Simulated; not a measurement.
A first try at a short molecular-dynamics run of CH₅FSn, SMILES F[CH2][SnH3], using the program through its Python package.

Script `ch5fsn.py`:
```python
'''A short Born-Oppenheimer trajectory of CH5FSn.'''

import dft as az
from ase import Atoms
import numpy as np

atoms = Atoms(['F', 'C', 'Sn', 'H', 'H', 'H', 'H', 'H'], positions=[
    [-1.0858, 1.3767, -0.9214],
    [-0.553, 0.1687, -0.9915],
    [0.4536, -0.2154, 0.8315],
    [0.244, 0.1486, -1.8382],
    [-1.332, -0.605, -1.1596],
    [-0.6507, -0.1471, 2.1741],
    [1.2537, -1.7993, 0.7741],
    [1.7624, 1.0156, 1.0752],
])
molecule = az.Crystal.molecule_from_ase(atoms)

setup = (
    molecule.calculation()
    .basis(gaussian='def2-SVP')
    .functional('PBE0')
    .basis(500)
    .md('nvt_langevin', timestep=1.0, steps=30, temperature=300, initial_velocities='maxwell_boltzmann', seed=41, friction=0.01)
)
frames = []
setup.session().plan().execute(on_event=lambda e: frames.append(e['data']) if e['event'] == 'md_step' else None)
print('t (fs)   E_pot (eV)      E_kin (eV)   T (K)   d(0-1) (A)')
for f in frames[::2]:
    xyz = np.array(f['positions_ang'])
    print(f'{f["time_fs"]:6.2f} {f["lagrangian_ev"]:14.5f} {f["e_kin_ev"]:10.5f} {f["temperature_k"]:8.1f} {np.linalg.norm(xyz[0] - xyz[1]):9.4f}')
print('mean temperature', round(float(np.mean([f['temperature_k'] for f in frames])), 1), 'K')
```

```console
$ python ch5fsn.py
Traceback (most recent call last):
  File "ch5fsn.py", line 27, in <module>
    setup.session().plan().execute(on_event=lambda e: frames.append(e['data']) if e['event'] == 'md_step' else None)
    ~~~~~~~~~~~~~^^
  ...
dft.RefusalError: invalid value for `basis.gaussian`: such a run doesn't read basis.ecutwfc; remove what it names
$ echo $?
1
```
(Library frames cut from the traceback.)

Find the fault and give the corrected script.

The fault: a plane-wave cutoff beside a Gaussian basis. The change:

```diff
--- before
+++ after
@@ -22,3 +22,2 @@
     .functional('PBE0')
-    .basis(500)
     .md('nvt_langevin', timestep=1.0, steps=30, temperature=300, initial_velocities='maxwell_boltzmann', seed=41, friction=0.01)
```

With that change:

Running `python ch5fsn.py` prints:
```text
t (fs)   E_pot (eV)      E_kin (eV)   T (K)   d(0-1) (A)
  0.00    -9658.34934    0.27145    262.5    1.3221
  2.00    -9658.43055    0.33112    320.2    1.3269
  4.00    -9658.38494    0.27151    262.6    1.3386
  6.00    -9658.45251    0.31219    301.9    1.3518
  8.00    -9658.35099    0.20457    197.8    1.3655
 10.00    -9658.36153    0.20746    200.6    1.3794
 12.00    -9658.48250    0.32936    318.5    1.3924
 14.00    -9658.36282    0.23594    228.2    1.4035
 16.00    -9658.36037    0.20788    201.0    1.4109
 18.00    -9658.31257    0.15943    154.2    1.4107
 20.00    -9658.29610    0.15246    147.4    1.4066
 22.00    -9658.41446    0.27425    265.2    1.3997
 24.00    -9658.37753    0.25545    247.0    1.3882
 26.00    -9658.40023    0.26681    258.0    1.3718
 28.00    -9658.40306    0.26498    256.2    1.3544
 30.00    -9658.31698    0.15641    151.3    1.3432
mean temperature 236.4 K
```

What to keep in mind:
- Total energies depend on the basis set; only differences at equal settings carry meaning.
- The trajectory is only some femtoseconds long, so its temperature is not equilibrated; where the script doesn't relax first, it starts from a rough generated geometry.
- def2 sets replace the cores of elements past krypton by effective core potentials.
- The printed temperature counts all 3N degrees of freedom under Langevin dynamics, so the first row lies under the target.
- With hydrogen a step over 0.5 fs is long.
- Hardware and time: 100 s on 1 thread of Arm Neoverse V1, with other jobs on the host, peak memory 0.23 GiB.

(Lines on the test bed's own set-up are left out of the output.)
